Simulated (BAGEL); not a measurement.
# B3LYP/6-31G(d) (density fitting with cc-pvqz-jkfit, spherical functions) run of C2H7NSi (SMILES C=NC[SiH3])

Aim: the energy change on altering one bond length of C2H7NSi at B3LYP/6-31G* (density fitting with cc-pvqz-jkfit, spherical functions), from 2 runs. 

The calculation is run with BAGEL 1.2.2.

2 further runs of the same task are left out: 2 set aside as unsound or not needed.

**1. The system as given**

The species is C2H7NSi (11 atoms), meant as a singlet with charge 0. SMILES: `C=NC[SiH3]`. Geometry: relaxed at PBE0-D4/def2-TZVP. This is one conformer, not always the lowest.

Bond lengths: C1–N2 1.259 Å, N2–C3 1.436 Å, C3–Si4 1.892 Å, C1–H5 1.089 Å, C1–H6 1.099 Å, C3–H7 1.095 Å, C3–H8 1.102 Å, Si4–H9 1.487 Å, Si4–H10 1.484 Å, Si4–H11 1.488 Å. Some angles: C1–N2–C3 118.6°, N2–C3–Si4 109.5°, N2–C1–H5 119.2°, N2–C1–H6 123.3°, N2–C3–H7 109.0°, N2–C3–H8 113.6°, Si4–C3–H7 106.9°, Si4–C3–H8 109.5°, C3–Si4–H9 109.5°, C3–Si4–H10 110.5°.

**2. A single-point energy at B3LYP/6-31G(d) (density fitting with cc-pvqz-jkfit, spherical functions)**

File input.json:

```json
{ "bagel" : [

{
  "title" : "molecule",
  "basis" : "6-31gs.json",
  "df_basis" : "cc-pvqz-jkfit",
  "angstrom" : true,
  "geometry" : [
    { "atom" : "C", "xyz" : [      -0.639400,       1.869300,       0.363900 ] },
    { "atom" : "N", "xyz" : [      -0.998600,       0.713100,       0.018000 ] },
    { "atom" : "C", "xyz" : [      -0.299000,      -0.417000,       0.562600 ] },
    { "atom" : "Si", "xyz" : [       0.706300,      -1.257400,      -0.802700 ] },
    { "atom" : "H", "xyz" : [      -1.145900,       2.733500,      -0.063200 ] },
    { "atom" : "H", "xyz" : [       0.166900,       2.059000,       1.086600 ] },
    { "atom" : "H", "xyz" : [      -1.029900,      -1.151400,       0.917900 ] },
    { "atom" : "H", "xyz" : [       0.365200,      -0.161700,       1.404500 ] },
    { "atom" : "H", "xyz" : [       1.729600,      -0.311300,      -1.319900 ] },
    { "atom" : "H", "xyz" : [      -0.179800,      -1.683000,      -1.914500 ] },
    { "atom" : "H", "xyz" : [       1.389900,      -2.450100,      -0.232400 ] }
  ]
},

{ "title" : "ks", "xc_func" : "b3lyp" },

{ "title" : "print", "file" : "orbitals.molden", "orbitals" : true }

]}
```

The basis set 6-31G* is read from a file made from the Basis Set Exchange's data (not shown).

Command:

```sh
$ BAGEL_NUM_THREADS=1 BAGEL input.json > input.out
```

The log of the run:

```text
* using 1 threads per process

  ===============================================================
  ===============================================================

  *** Geometry ***

  { "atom" : "C", "xyz" : [     -1.208291,      3.532465,      0.687671 ] },
  { "atom" : "N", "xyz" : [     -1.887081,      1.347564,      0.034015 ] },
  { "atom" : "C", "xyz" : [     -0.565028,     -0.788016,      1.063160 ] },
  { "atom" : "Si", "xyz" : [      1.334714,     -2.376142,     -1.516883 ] },
  { "atom" : "H", "xyz" : [     -2.165437,      5.165566,     -0.119431 ] },
  { "atom" : "H", "xyz" : [      0.315395,      3.890946,      2.053376 ] },
  { "atom" : "H", "xyz" : [     -1.946229,     -2.175831,      1.734580 ] },
  { "atom" : "H", "xyz" : [      0.690128,     -0.305569,      2.654120 ] },
  { "atom" : "H", "xyz" : [      3.268470,     -0.588272,     -2.494250 ] },
  { "atom" : "H", "xyz" : [     -0.339773,     -3.180409,     -3.617881 ] },
  { "atom" : "H", "xyz" : [      2.626530,     -4.630018,     -0.439172 ] },

  Number of auxiliary basis functions:      823

  Since a DF basis is specified, we compute 2- and 3-index integrals:
    o Being stored without compression. Storage requirement is 0.036 GB

  Number of basis functions:       74
  Number of electrons      :       40

    * METHOD: MOLECULE                             1.00

  *** Kohn-Sham DFT ***

    * Removing 20053 points whose weight is below 1.00e-10
    * Grid points: 143913

  === Nuclear Repulsion ===
   156.4613242673

       - DIIS with orbital gradients will be used.

  === KS iteration (b3lyp / 6-31gs.json) ===
      0       -391.74029928          0.14872634           0.60
      1       -391.24574296          0.14711166           0.63
      2       -379.70900331          0.20318991           0.61
      3       -415.26825263          0.11231110           0.60
      4       -416.62651993          0.10040540           0.60
      5       -422.47274463          0.06581949           0.60
      6       -424.38548285          0.02442776           0.60
      7       -424.51542268          0.01830009           0.64
      8       -424.61893291          0.00520736           0.62
      9       -424.62864147          0.00083327           0.60
     10       -424.62888951          0.00029433           0.61
     11       -424.62892950          0.00004665           0.60
     12       -424.62893054          0.00001015           0.60
     13       -424.62893058          0.00000316           0.61
     14       -424.62893058          0.00000096           0.60
     15       -424.62893058          0.00000105           0.60
     16       -424.62893058          0.00000017           0.62
     17       -424.62893058          0.00000004           0.61
     18       -424.62893058          0.00000001           0.60
    * SCF iteration converged.

    * Permanent dipole moment:
           (   -0.287009,    -0.156552,    -0.470018) a.u.

    * METHOD: KS                                  12.73

    * METHOD: PRINT                                0.01

  ===============================================================
```

Run time: 14 s. Hardware: 1 thread of Intel Xeon Platinum 8259CL at 2.50GHz (Skylake/Cascade Lake), shared host; peak memory 0.52 GiB.

**3. The distorted shape at the same level**

File dft.json:

```json
{ "bagel": [

{
  "title": "molecule",
  "basis": "6-31gs.json",
  "df_basis": "cc-pvqz-jkfit",
  "angstrom": "true",
  "geometry": [
    { "atom": "C", "xyz": [      -0.506460,       1.933152,       0.530701 ] },
    { "atom": "N", "xyz": [      -0.865660,       0.776952,       0.184801 ] },
    { "atom": "C", "xyz": [      -0.166060,      -0.353148,       0.729401 ] },
    { "atom": "Si", "xyz": [       0.839240,      -1.193548,      -0.635899 ] },
    { "atom": "H", "xyz": [      -1.012960,       2.797352,       0.103601 ] },
    { "atom": "H", "xyz": [       0.299840,       2.122852,       1.253401 ] },
    { "atom": "H", "xyz": [      -0.896960,      -1.087548,       1.084701 ] },
    { "atom": "H", "xyz": [       0.498140,      -0.097848,       1.571301 ] },
    { "atom": "H", "xyz": [       1.862540,      -0.247448,      -1.153099 ] },
    { "atom": "H", "xyz": [      -0.179800,      -1.683000,      -1.914500 ] },
    { "atom": "H", "xyz": [       1.522840,      -2.386248,      -0.065599 ] }
  ]
},

{
  "title": "ks",
  "xc_func": "b3lyp"
},

{
  "title": "print",
  "file": "orbitals.molden",
  "orbitals": "true"
}

]}
```

The basis set 6-31G* is read from a file made from the Basis Set Exchange's data (not shown).

Command:

```sh
$ BAGEL_NUM_THREADS=1 BAGEL dft.json > dft.out
```

The log of the run:

```text
* using 1 threads per process

  ===============================================================
  ===============================================================

  *** Geometry ***

  { "atom" : "C", "xyz" : [     -0.957071,      3.653128,      1.002880 ] },
  { "atom" : "N", "xyz" : [     -1.635860,      1.468226,      0.349223 ] },
  { "atom" : "C", "xyz" : [     -0.313808,     -0.667353,      1.378368 ] },
  { "atom" : "Si", "xyz" : [      1.585934,     -2.255479,     -1.201675 ] },
  { "atom" : "H", "xyz" : [     -1.914217,      5.286229,      0.195778 ] },
  { "atom" : "H", "xyz" : [      0.566615,      4.011609,      2.368585 ] },
  { "atom" : "H", "xyz" : [     -1.695009,     -2.055168,      2.049788 ] },
  { "atom" : "H", "xyz" : [      0.941348,     -0.184906,      2.969329 ] },
  { "atom" : "H", "xyz" : [      3.519690,     -0.467609,     -2.179041 ] },
  { "atom" : "H", "xyz" : [     -0.339773,     -3.180409,     -3.617881 ] },
  { "atom" : "H", "xyz" : [      2.877751,     -4.509355,     -0.123964 ] },

  Number of auxiliary basis functions:      823

  Since a DF basis is specified, we compute 2- and 3-index integrals:
    o Being stored without compression. Storage requirement is 0.036 GB

  Number of basis functions:       74
  Number of electrons      :       40

    * METHOD: MOLECULE                             0.99

  *** Kohn-Sham DFT ***

    * Removing 19853 points whose weight is below 1.00e-10
    * Grid points: 144113

  === Nuclear Repulsion ===
   155.6259711897

       - DIIS with orbital gradients will be used.

  === KS iteration (b3lyp / 6-31gs.json) ===
      0       -391.67728828          0.14772369           0.62
      1       -391.26475155          0.14699448           0.60
      2       -379.90499060          0.20196221           0.61
      3       -415.43614935          0.11160104           0.60
      4       -416.72437460          0.10001799           0.60
      5       -422.47373682          0.06575346           0.60
      6       -424.37369304          0.02435294           0.60
      7       -424.50906521          0.01781355           0.61
      8       -424.60581443          0.00543952           0.60
      9       -424.61647451          0.00084335           0.60
     10       -424.61674697          0.00028466           0.61
     11       -424.61678315          0.00004640           0.60
     12       -424.61678422          0.00000987           0.61
     13       -424.61678426          0.00000312           0.62
     14       -424.61678427          0.00000096           0.60
     15       -424.61678427          0.00000120           0.60
     16       -424.61678427          0.00000018           0.60
     17       -424.61678427          0.00000004           0.60
     18       -424.61678427          0.00000001           0.60
     19       -424.61678427          0.00000000           0.60
    * SCF iteration converged.

    * Permanent dipole moment:
           (   -0.361799,    -0.213297,    -0.583973) a.u.

    * METHOD: KS                                  13.27

    * METHOD: PRINT                                0.01

  ===============================================================
```

Run time: 15 s. Hardware: 1 thread of Intel Xeon Platinum 8259CL at 2.50GHz (Skylake/Cascade Lake), shared host; peak memory 0.52 GiB.

**4. Results**

Level: B3LYP/6-31G* (density fitting with cc-pvqz-jkfit, spherical functions).

| quantity | value |
| --- | --- |
| first shape: total energy | -424.62893 Eh |
| first shape: dipole moment | 1.46 D |
| first shape: HOMO energy | -6.97 eV |
| first shape: LUMO energy | -0.23 eV |
| first shape: HOMO–LUMO gap | 6.74 eV |
| distorted shape: total energy | -424.61678 Eh |
| distorted shape: dipole moment | 1.83 D |
| distorted shape: HOMO energy | -7.01 eV |
| distorted shape: LUMO energy | -0.27 eV |
| distorted shape: HOMO–LUMO gap | 6.74 eV |
| energy change with the Si4–H10 bond stretched from 1.484 to 1.707 Å | 0.331 eV |

**Reading.** With the Si4–H10 bond stretched from 1.484 to 1.707 Å the energy rises by 0.33 eV (7.6 kcal/mol). The first shape isn't relaxed at this level, so the change isn't measured from a minimum.
